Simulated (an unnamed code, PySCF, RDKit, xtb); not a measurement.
# Solving CH3FSSn, step by step

Only the formula CH3FSSn is given. Aim: find the structure of lowest free energy at 298.15 K, then its properties.

Plan: many cheap relaxations first (GFN2-xTB), then density-functional screening, relaxation at r2SCAN-D4/def2-SVP, vibrations and a final energy. The numbers are computed, not measured.

3 further runs of the same task are left out: 3 set aside as unsound or not needed.

## (1) Drawing up candidates

A program enumerates the bonding patterns with one Lewis structure each (two rings at most, one unusual centre or charged pair), with their diastereomers. O–O, O–halogen and N–halogen bonds and N–N–N chains are not drawn. That gives 64 candidates.

c018 F[C@@H]1[SH]=[SnH]1; c032 C=[SH]#[Sn][F]; c034 [F][Sn][CH2]S (triplet); c035 FC=[SH]#[SnH]; c037 C[S@](F)=[Sn]; c066 F/[CH]=[Sn-]\[SH2+]; c084 F[C][SnH2][SH]; c087 C#[S][SnH2][F]; c093 C[S]#[Sn][F]; c095 [CH][SnH2][S]F (triplet); c115 [F][Sn][CH2]S; c121 [F][SnH2][C]#[SH]; c149 FS[CH]=[SnH2]; c162 C#[SH]=[SnH][F]; c217 F[C](=S)[SnH3]; c233 F[C@@H]1[S][SnH2]1; c234 F[CH2][SnH]=[S]; c236 C#[S](F)=[SnH2]; c279 C[S@](F)=[Sn] (triplet); c294 F/[CH]=[SnH]\[SH]; c307 [CH2]=[Sn]([F])[SH]; c309 F/[SH]=[CH]/[SnH]; c348 F[C](S)=[SnH2]; c370 [F][Sn@@H]1[CH2][S]1; c372 FC[S]#[SnH]; c380 FC=[S]=[SnH2]; c428 F[C@H](S)[SnH] (triplet); c430 F[C@H](S)[SnH]; c456 F/[SH]=[CH]\[SnH]; c459 [F]/[SnH]=[CH]/S; c472 FC#[SH]=[SnH2]; c473 [F][SnH2][CH]=S; c524 F[CH2][Sn]#[SH]; c529 F/[CH]=[SnH]/[SH]; c531 F[S@@]1=[SnH][CH2]1; c542 F[S@@]1=[CH][SnH2]1; c544 [CH2+][Sn@H-]([F])=[S]; c556 [CH3][Sn]([F])=[S]; c558 FS#[C][SnH3]; c563 C=[S](F)#[SnH]; and 24 more.

Candidates are built by distance geometry, with a force field where one applies, in up to four conformers (letters a to d). 10 starts with atoms placed at random are added, to find patterns that the rules miss.

## (2) First filter: tight binding

All 84 starts are relaxed the same way. One of them, c790a (enumerated, embedded by distance geometry and UFF), in full:

The input, start.xyz:

```xyz
7
c790a
C      0.628778    -0.434546     1.118657
F     -1.136439    -1.221036    -1.520065
S     -1.813462    -3.046008     1.688291
Sn    -0.705079    -1.387447     0.379806
H      1.381271     0.131523     1.567614
H     -1.335799    -3.032758     2.956964
H     -1.610729    -4.293719     1.108124
```

Launch:

```
xtb start.xyz --gfn 2 --opt
```

The program printed, shortened:

```text
* xtb version 6.7.1
[...]
          :  # basis functions                  31          :
[...]
          :  # electrons                        24          :
[...]
          :  Hamiltonian                  GFN2-xTB          :
[...]
          :  net charge                          0          :
          :  unpaired electrons                  0          :
[...]
   *** convergence criteria satisfied after 20 iterations ***
[...]
   *** GEOMETRY OPTIMIZATION CONVERGED AFTER 50 ITERATIONS ***
[...]
   *** convergence criteria satisfied after 3 iterations ***
[...]
         ::                     SUMMARY                     ::
         :::::::::::::::::::::::::::::::::::::::::::::::::::::
         :: total energy             -13.654066878155 Eh    ::
         :: gradient norm              0.000238455220 Eh/a0 ::
         :: HOMO-LUMO gap              0.134693040811 eV    ::
         ::.................................................::
         :: SCC energy               -13.692032053021 Eh    ::
         :: -> isotropic ES            0.019810347540 Eh    ::
         :: -> anisotropic ES         -0.001453967201 Eh    ::
         :: -> anisotropic XC          0.005383850228 Eh    ::
         :: -> dispersion             -0.004595009311 Eh    ::
         :: repulsion energy           0.037965174865 Eh    ::
         :: add. restraining           0.000000000000 Eh    ::
         :: total charge               0.000000000000 e     ::
         :::::::::::::::::::::::::::::::::::::::::::::::::::::
[...]
        12        1.8624           -0.3467621              -9.4359 (HOMO)
        13        0.1376           -0.3418122              -9.3012 (LUMO)
[...]
     #   Z          covCN         q      C6AA      α(0)
     1   6 C        1.777    -0.198    37.042     9.839
     2   9 F        0.689    -0.418    13.767     4.381
     3  16 S        2.460    -0.272   152.798    20.805
     4  50 Sn       2.157     0.397   432.882    44.199
     5   1 H        0.923     0.077     2.015     2.220
     6   1 H        0.923     0.209     1.052     1.604
     7   1 H        0.923     0.206     1.068     1.616
[...]
     #   Z sym  total        # sym  WBO       # sym  WBO       # sym  WBO
 ---------------------------------------------------------------------------
     1   6 C    2.197 --     4 Sn   1.189     5 H    0.951
     2   9 F    1.018 --     4 Sn   0.965
     3  16 S    2.157 --     7 H    0.951     6 H    0.943     4 Sn   0.243
     4  50 Sn   2.450 --     1 C    1.189     2 F    0.965     3 S    0.243
     5   1 H    0.994 --     1 C    0.951
     6   1 H    0.956 --     3 S    0.943
     7   1 H    0.957 --     3 S    0.951
 ---------------------------------------------------------------------------
[...]
molecular dipole:
                 x           y           z       tot (Debye)
 q only:       -0.093       0.158       1.150
   full:       -0.705       0.645       1.115       3.732
molecular quadrupole (traceless):
[...]
          | TOTAL ENERGY              -13.654066878155 Eh   |
          | GRADIENT NORM               0.000238455220 Eh/α |
          | HOMO-LUMO GAP               0.134693040811 eV   |
           -------------------------------------------------
[...]
```

## (3) What the search left

84 of the 84 relaxations converged; 15 ended on a minimum already found. 69 distinct structures remain, the lowest 22 here:

```csv
label,start,SMILES after,spin,energy (kcal/mol),note
c093a,drawn,[CH3][S][Sn][F] ‡,singlet,0.0,
c037a,drawn,[CH3][S][Sn][F] ‡,singlet,0.5,bonds changed
c542a,drawn,[CH3][S][Sn][F] ‡,singlet,3.6,bonds changed
c804a,drawn and random,[F][Sn]1[CH2][SH]1 ‡,singlet,34.4,bonds changed
c032a,drawn,[F][Sn]1[CH2][SH]1 ‡,singlet,37.2,bonds changed
c793,random and drawn,[F][CH2][S][SnH] ‡,singlet,41.6,
c524a,drawn,[F][CH2][Sn][SH] ‡,singlet,44.5,
c556a,drawn,[CH3][Sn]([F])=[S],singlet,46.1,
c706,random,[CH2][S][SnH][F] ‡,singlet,47.5,
c073,random,[CH3][Sn][S][F] ‡,singlet,52.1,
c920,random,[CH3][Sn][S][F] ‡,singlet,52.3,
c979a,drawn,[CH2][S][SnH][F] ‡,singlet,52.4,
c927a,drawn,[CH3][Sn][S][F] ‡,singlet,53.8,
c430a,drawn,[F][CH]1[SH][SnH]1 ‡,singlet,70.7,bonds changed
c896a,drawn,[F][S]1[CH2][SnH]1 ‡,singlet,72.9,bonds changed
c035a,drawn,[F][CH]1[SH][SnH]1 ‡,singlet,73.5,bonds changed
c051,random,[CH2][Sn]([F])[SH] ‡,singlet,73.6,
c896b,drawn,[F][S]1[CH2][SnH]1 ‡,singlet,74.9,bonds changed
c279a,drawn,[CH3][S][Sn][F] ‡,triplet,77.0,bonds changed
c307a,drawn,[CH2][Sn]([F])[SH] ‡,singlet,77.8,
c234a,drawn,F[CH2][SnH]=[S],singlet,78.3,
c018a,drawn,F[C@H](S)[SnH],singlet,80.2,bonds changed
```

‡ marks the bonded skeleton alone, with all bonds drawn single: no Lewis structure was assigned that passes a check against the bond lengths.

GFN2-xTB has no spin polarisation, so it can't rank spin states and is rough for open shells.

## (4) Single points on the low minima

A choice of the minima (the low ones first, few conformers of a pattern, up to a cap) and the lowest that fell apart get a single point at r2SCAN-D4/def2-SVP on the tight-binding geometry, and one at HF/STO-3G for comparison. The lowest singlets are also tried as triplets at the same geometry (label ending in t). Within 30 kcal/mol but not screened, among others: c542a. The first, c093a:

The input, input.yaml:

```yaml
basis:
  gaussian:
    orbitals: def2-SVP
crystal:
  periodic: [false, false, false]
  atoms:
    - symbol: C
      position_ang: [-0.028165, -1.400535, 1.604711]
    - symbol: F
      position_ang: [-2.600537, -3.345959, 0.972597]
    - symbol: S
      position_ang: [0.024017, -1.570836, -0.222999]
    - symbol: Sn
      position_ang: [-1.828250, -3.009997, -0.920223]
    - symbol: H
      position_ang: [-0.212115, -0.357054, 1.829480]
    - symbol: H
      position_ang: [-0.811825, -2.026282, 2.017031]
    - symbol: H
      position_ang: [0.942022, -1.700153, 1.981911]
hamiltonian:
  xc: {name: r2SCAN}
  dispersion: d4
scf:
  lower_state_search: off
```

Launch:

```
dft run input.yaml --threads 1 --pin off --max-ram 2610MiB --events-out events.jsonl --progress --plain --runs-dir runs
```

The program printed, shortened:

```text
Warning: RAYON_NUM_THREADS=1 ignored (pool sized by the plan → 1); use --threads N
Functional definition: r2SCAN
  name "r2SCAN"
[...]
976 factors; their error is unknown
[...]
mean field -20464.71202601 eV, -752.0642954759 hartree, gradient 3.4e-6 eV, S^2 0.000000; 0 other end points of the search recorded, 0 dependent functions left out
reference -20464.71203553 eV, -752.0642958257 hartree; 28, 28 occupied and 59, 59 virtual orbitals, 976 factors
Total energy: -20464.75078461 eV, -752.0657198281 hartree
Checks for a lower state left out: stability, starts, cluster_reference, orbital_swaps, neighbouring_geometries, increment
```

It took 2.4 s on 1 thread of Intel Xeon Platinum 8259CL at 2.50GHz (Skylake/Cascade Lake), shared host.

Relative energies in kcal/mol, each column from its lowest structure that stays in one piece:

| label | SMILES | spin | GFN2-xTB | HF/STO-3G | r2SCAN-D4/def2-SVP |
| --- | --- | --- | --- | --- | --- |
| c093a | [CH3][S][Sn][F] ‡ | singlet | 0.0 | 0.9 | 0.0 |
| c037a | [CH3][S][Sn][F] ‡ | singlet | 0.5 | 0.0 | 0.8 |
| c804a | [F][Sn]1[CH2][SH]1 ‡ | singlet | 34.4 | 27.6 | 27.3 |
| c032a | [F][Sn]1[CH2][SH]1 ‡ | singlet | 37.2 | 28.0 | 29.1 |
| c093at | [CH3][S][Sn][F] ‡ | triplet | – | – | 64.6 |
| c804at | [F][Sn]1[CH2][SH]1 ‡ | triplet | – | – | 104.2 |
| c590 | [CH][SH].[F][SnH] ‡ | singlet | 99.3 | 165.8 | 121.6 |

‡ marks the bonded skeleton alone, with all bonds drawn single: no Lewis structure was assigned that passes a check against the bond lengths.

## (5) Third filter: density-functional geometries

3 candidates are relaxed at r2SCAN-D4/def2-SVP (chosen among the lowest in one piece). The first, c093a:

The input, input.yaml:

```yaml
basis:
  gaussian:
    orbitals: def2-SVP
crystal:
  periodic: [false, false, false]
  atoms:
    - {symbol: C, position_ang: [-0.028165, -1.400535, 1.604711]}
    - {symbol: F, position_ang: [-2.600537, -3.345959, 0.972597]}
    - {symbol: S, position_ang: [0.024017, -1.570836, -0.222999]}
    - {symbol: Sn, position_ang: [-1.828250, -3.009997, -0.920223]}
    - {symbol: H, position_ang: [-0.212115, -0.357054, 1.829480]}
    - {symbol: H, position_ang: [-0.811825, -2.026282, 2.017031]}
    - {symbol: H, position_ang: [0.942022, -1.700153, 1.981911]}
hamiltonian:
  xc: r2scan
  dispersion: d4
scf:
  lower_state_search: "off"
relax:
  f_tol: 0.003
```

Launch:

```
dft run input.yaml --threads 1 --pin off --max-ram 2610MiB --events-out events.jsonl --progress --plain --runs-dir runs
```

The program printed, shortened:

```text
Warning: RAYON_NUM_THREADS=1 ignored (pool sized by the plan → 1); use --threads N
[...]
[... 2 set-up lines as earlier in the session ...]
[...]
976 factors; their error is unknown
[...]
mean field -20464.71202598 eV, -752.0642954746 hartree, gradient 2.1e-6 eV, S^2 0.000000; 0 other end points of the search recorded, 0 dependent functions left out
[...]
reference -20464.71203549 eV, -752.0642958244 hartree; 28, 28 occupied and 59, 59 virtual orbitals, 976 factors
relax step   1: F+E_penalty+E_count = -20464.75077506 eV  Δ(F+E_penalty+E_count) = +0.000e0 eV  max|allowed force component| = 1.501e0 eV/Å  Δτ_max = 0.0000 Å  (18 SCF iters, accepted)
[...]
relax step   3: F+E_penalty+E_count = -20464.86068607 eV  Δ(F+E_penalty+E_count) = +7.190e-3 eV  max|allowed force component| = 2.440e-1 eV/Å  Δτ_max = 0.0952 Å  (19 SCF iters, rejected (line search))
[...]
relax step  10: F+E_penalty+E_count = -20464.87864053 eV  Δ(F+E_penalty+E_count) = -5.965e-6 eV  max|allowed force component| = 8.303e-4 eV/Å  Δτ_max = 0.0057 Å  (13 SCF iters, accepted)
Total energy: -20464.87865002 eV, -752.0704187952 hartree
Atom 0 at    -0.068914    -1.420966     1.566234 Å, force     0.000301     0.000033     0.000037 eV/Å
Atom 1 at    -2.419534    -3.271994     1.022766 Å, force    -0.000040     0.000003     0.000275 eV/Å
Atom 2 at     0.036238    -1.530914    -0.258613 Å, force    -0.000254    -0.000017     0.000143 eV/Å
Atom 3 at    -1.823461    -3.011635    -0.844589 Å, force     0.000105     0.000025    -0.000449 eV/Å
Atom 4 at    -0.207032    -0.366565     1.843997 Å, force     0.000241    -0.000679    -0.000096 eV/Å
Atom 5 at    -0.908635    -2.023011     1.940850 Å, force     0.000478     0.000245     0.000072 eV/Å
Atom 6 at     0.876485    -1.785732     1.991865 Å, force    -0.000830     0.000391     0.000017 eV/Å
Dipole moment:    -0.031918    -0.046127    -0.208728 e Å
Checks for a lower state left out: stability, starts, cluster_reference, orbital_swaps, neighbouring_geometries, increment
```

Run time: 34 s. Hardware: 1 thread of Intel Xeon Platinum 8259CL at 2.50GHz (Skylake/Cascade Lake), shared host.

Energy change by step (eV): 0.0000, -0.1171, -0.1099, -0.1198, -0.1277, -0.1278, -0.1278, -0.1275, -0.1279, -0.1279.

After the run. Bond lengths: C1–S3 1.831 Å, F2–Sn4 1.977 Å, S3–Sn4 2.448 Å, C1–H5 1.099 Å, C1–H6 1.099 Å, C1–H7 1.099 Å. Angles: C1–S3–Sn4 103.4°, F2–Sn4–S3 94.7°, S3–C1–H5 108.5°, S3–C1–H6 110.5°, S3–C1–H7 108.5°, H5–C1–H6 110.1°, H5–C1–H7 109.2°, H6–C1–H7 110.1°.

## (6) Ranking at r2SCAN-D4/def2-SVP

```
label     spin  r2SCAN-D4/def2-SVP (kcal/mol)  r2SCAN-D4/def2-SVP, relaxed (kcal/mol)  time                   note
c093a  singlet                            0.0                                     0.0  34 s                       
c037a  singlet                            0.8                                     0.0  53 s  same minimum as c093a
c804a  singlet                           27.3                                    26.4  31 s
```

c093a: Bond lengths: C1–S3 1.831 Å, F2–Sn4 1.977 Å, S3–Sn4 2.448 Å, C1–H5 1.099 Å, C1–H6 1.099 Å, C1–H7 1.099 Å. Angles: C1–S3–Sn4 103.4°, F2–Sn4–S3 94.7°, S3–C1–H5 108.5°, S3–C1–H6 110.5°, S3–C1–H7 108.5°, H5–C1–H6 110.1°, H5–C1–H7 109.2°, H6–C1–H7 110.1°.

c037a: Bond lengths: C1–S3 1.831 Å, F2–Sn4 1.977 Å, S3–Sn4 2.448 Å, C1–H5 1.099 Å, C1–H6 1.099 Å, C1–H7 1.099 Å. Angles: C1–S3–Sn4 103.4°, F2–Sn4–S3 94.7°, S3–C1–H5 110.5°, S3–C1–H6 108.5°, S3–C1–H7 108.5°, H5–C1–H6 110.1°, H5–C1–H7 110.1°, H6–C1–H7 109.2°.

c804a: Bond lengths: C1–S3 1.849 Å, C1–Sn4 2.232 Å, F2–Sn4 1.989 Å, C1–H5 1.100 Å, C1–H6 1.099 Å, S3–H7 1.359 Å. Angles: S3–C1–Sn4 85.6°, C1–Sn4–F2 88.5°, C1–S3–H7 94.9°, S3–C1–H5 106.4°, S3–C1–H6 110.9°, Sn4–C1–H5 117.3°, Sn4–C1–H6 121.2°, H5–C1–H6 111.1°.

## (7) Are they minima? Harmonic frequencies

The lowest few in one piece go on as finalists. Harmonic vibrations at r2SCAN-D4/def2-SVP test each finalist and give the zero-point energy and the thermal terms. The first, c093a:

The input, input.yaml:

```yaml
crystal:
  periodic: [false, false, false]
  atoms:
    - {symbol: C, position_ang: [-0.068914, -1.420966, 1.566234]}
    - {symbol: F, position_ang: [-2.419534, -3.271994, 1.022766]}
    - {symbol: S, position_ang: [0.036238, -1.530914, -0.258613]}
    - {symbol: Sn, position_ang: [-1.823461, -3.011635, -0.844589]}
    - {symbol: H, position_ang: [-0.207032, -0.366565, 1.843997]}
    - {symbol: H, position_ang: [-0.908635, -2.023011, 1.940850]}
    - {symbol: H, position_ang: [0.876485, -1.785732, 1.991865]}
basis:
  gaussian: {orbitals: def2-SVP}
hamiltonian: {xc: {name: r2SCAN}, dispersion: d4}
scf: {lower_state_search: off}
phonons: {}
```

Launch:

```
dft run input.yaml --threads 1 --pin off --max-ram 2610MiB --events-out events.jsonl --progress --plain --runs-dir runs
```

The program printed, shortened:

```text
Warning: RAYON_NUM_THREADS=1 ignored (pool sized by the plan → 1); use --threads N
[... 2 set-up lines as earlier in the session ...]
[...]
976 factors; their error is unknown
[...]
mean field -20464.83938393 eV, -752.0689757929 hartree, gradient 1.9e-6 eV, S^2 0.000000; 0 other end points of the search recorded, 0 dependent functions left out
[...]
reference -20464.83939342 eV, -752.0689761419 hartree; 28, 28 occupied and 59, 59 virtual orbitals, 976 factors
[...]
976 factors; their error is unknown
mean field -20464.83921513 eV, -752.0689695898 hartree, gradient 1.6e-6 eV, S^2 0.000000; 0 other end points of the search recorded, 0 dependent functions left out
[...]
reference -20464.83922463 eV, -752.0689699387 hartree; 28, 28 occupied and 59, 59 virtual orbitals, 976 factors
[...]
976 factors; their error is unknown
[...]
Total energy: -20464.87864636 eV, -752.0704186608 hartree
Atom 0 at    -0.068914    -1.420966     1.566234 Å, force     0.000356     0.000118     0.000046 eV/Å
Atom 1 at    -2.419534    -3.271994     1.022766 Å, force     0.000021     0.000019     0.000072 eV/Å
Atom 2 at     0.036238    -1.530914    -0.258613 Å, force    -0.000236    -0.000017     0.000152 eV/Å
Atom 3 at    -1.823461    -3.011635    -0.844589 Å, force    -0.000016    -0.000041    -0.000315 eV/Å
Atom 4 at    -0.207032    -0.366565     1.843997 Å, force     0.000243    -0.000693    -0.000094 eV/Å
Atom 5 at    -0.908635    -2.023011     1.940850 Å, force     0.000459     0.000227     0.000110 eV/Å
Atom 6 at     0.876485    -1.785732     1.991865 Å, force    -0.000826     0.000386     0.000028 eV/Å
Dipole moment:    -0.031920    -0.046129    -0.208729 e Å
Vibrations: 104.68 147.99 192.83 216.25 339.56 577.81 700.31 961.15 985.40 1320.80 1446.14 1462.96 3044.18 3164.96 3173.25 cm⁻¹, zero-point energy 1.105832 eV
Checks for a lower state left out: stability, starts, cluster_reference, orbital_swaps, neighbouring_geometries, increment
```

Run time: 1.9 min. Hardware: 1 thread of Intel Xeon Platinum 8259CL at 2.50GHz (Skylake/Cascade Lake), shared host.

## (8) Zero-point energy and free-energy terms

At 298.15 K and 1 atm, ideal gas, rigid rotor and harmonic oscillator:

```csv
label,SMILES,spin,point group,lowest mode (cm⁻¹),zero-point (kcal/mol),G − E (kcal/mol)
c093a,[CH3][S][Sn][F] ‡,singlet,Cs,105,25.5,5.6
c804a,[F][Sn]1[CH2][SH]1 ‡,singlet,C1,132,23.5,3.6
```

Chiral structures get −RT ln 2 for their mirror image.

‡ marks the bonded skeleton alone, with all bonds drawn single: no Lewis structure was assigned that passes a check against the bond lengths.

## (9) Energies at the top level

Single points at CCSD(T)/def2-SVP + MP2/def2-TZVPP - MP2/def2-SVP on the refined geometries decide the order.

c093a, CCSD(T)/def2-SVP:

The input, input.yaml:

```yaml
crystal:
  periodic: [false, false, false]
  atoms:
    - symbol: C
      position_ang: [-0.068914, -1.420966, 1.566234]
    - symbol: F
      position_ang: [-2.419534, -3.271994, 1.022766]
    - symbol: S
      position_ang: [0.036238, -1.530914, -0.258613]
    - symbol: Sn
      position_ang: [-1.823461, -3.011635, -0.844589]
    - symbol: H
      position_ang: [-0.207032, -0.366565, 1.843997]
    - symbol: H
      position_ang: [-0.908635, -2.023011, 1.940850]
    - symbol: H
      position_ang: [0.876485, -1.785732, 1.991865]
basis:
  gaussian: {orbitals: def2-SVP}
correlation: {method: ccsd_t, frozen_orbitals: {C: 1, H: 0, F: 1, Sn: 4, S: 5}}
```

Launch:

```
dft run input.yaml --threads 1 --pin off --max-ram 2610MiB --events-out events.jsonl --progress --plain --runs-dir runs
```

The program printed, shortened:

```text
Warning: RAYON_NUM_THREADS=1 ignored (pool sized by the plan → 1); use --threads N
Functional definition: HF
  name "HF"
[...]
932 factors; integrals over basis functions are off by at most 1.2e-3 eV
[...]
mean field -20401.99639245 eV, -749.7595384527 hartree, gradient 1.5e-6 eV, S^2 0.000000; 0 other end points of the search recorded, 0 dependent functions left out
11 core orbitals not correlated: weight in the atoms' cores, before any rotation towards them, 1.000 or more for the frozen orbitals, at most 0.000 for the correlated occupied ones
reference -20401.99639245 eV, -749.7595384527 hartree; 17, 17 occupied and 59, 59 virtual orbitals, 932 factors
second order -15.02971082 eV of doubles, -0.00000000 eV of singles
cycle   1  -15.49814822 eV  change   -4.7e-1 eV  update   1.2e-1
[...]
cycle  11  -16.05310516 eV  change    7.4e-6 eV  update   1.6e-5
perturbative correction -0.46905038 eV, -0.0172372834 hartree
Total energy: -20418.51854798 eV, -750.3667164695 hartree
```

Wall time 11 s (1 thread of Intel Xeon Platinum 8259CL at 2.50GHz (Skylake/Cascade Lake), shared host).

## (10) c093a at MP2/def2-TZVPP

The input, input.yaml:

```yaml
crystal:
  periodic: [false, false, false]
  atoms:
    - {symbol: C, position_ang: [-0.068914, -1.420966, 1.566234]}
    - {symbol: F, position_ang: [-2.419534, -3.271994, 1.022766]}
    - {symbol: S, position_ang: [0.036238, -1.530914, -0.258613]}
    - {symbol: Sn, position_ang: [-1.823461, -3.011635, -0.844589]}
    - {symbol: H, position_ang: [-0.207032, -0.366565, 1.843997]}
    - {symbol: H, position_ang: [-0.908635, -2.023011, 1.940850]}
    - {symbol: H, position_ang: [0.876485, -1.785732, 1.991865]}
basis:
  gaussian:
    orbitals: def2-TZVPP
correlation:
  method: mp2
  frozen_orbitals: {C: 1, H: 0, F: 1, Sn: 4, S: 5}
```

Launch:

```
dft run input.yaml --threads 1 --pin off --max-ram 2610MiB --events-out events.jsonl --progress --plain --runs-dir runs
```

The program printed:

```text
Warning: RAYON_NUM_THREADS=1 ignored (pool sized by the plan → 1); use --threads N
[... 2 set-up lines as earlier in the session ...]
  exchange = exact_x
  correlation = 0
1345 factors; integrals over basis functions are off by at most 1.1e-3 eV
mean field evaluation 1: about -20407.3707 eV, gradient 3.8e1 eV
mean field evaluation 2: about -20407.5555 eV, gradient 3.8e1 eV
mean field evaluation 4: about -20410.6819 eV, gradient 3.2e0 eV
mean field evaluation 8: about -20410.7483 eV, gradient 3.8e-1 eV
mean field evaluation 16: about -20410.7493 eV, gradient 2.6e-6 eV
mean field -20410.74925420 eV, -750.0812001890 hartree, gradient 2.6e-6 eV, S^2 0.000000; 0 other end points of the search recorded, 0 dependent functions left out
11 core orbitals not correlated: weight in the atoms' cores, before any rotation towards them, 1.000 or more for the frozen orbitals, at most 0.000 for the correlated occupied ones
reference -20410.74925420 eV, -750.0812001890 hartree; 17, 17 occupied and 168, 168 virtual orbitals, 1345 factors
second order -24.80349178 eV of doubles, -0.00000000 eV of singles
Total energy: -20435.55274598 eV, -750.9927116995 hartree
```

It took 9 s on 1 thread of Intel Xeon Platinum 8259CL at 2.50GHz (Skylake/Cascade Lake), shared host.

[end of part 1 of 2]
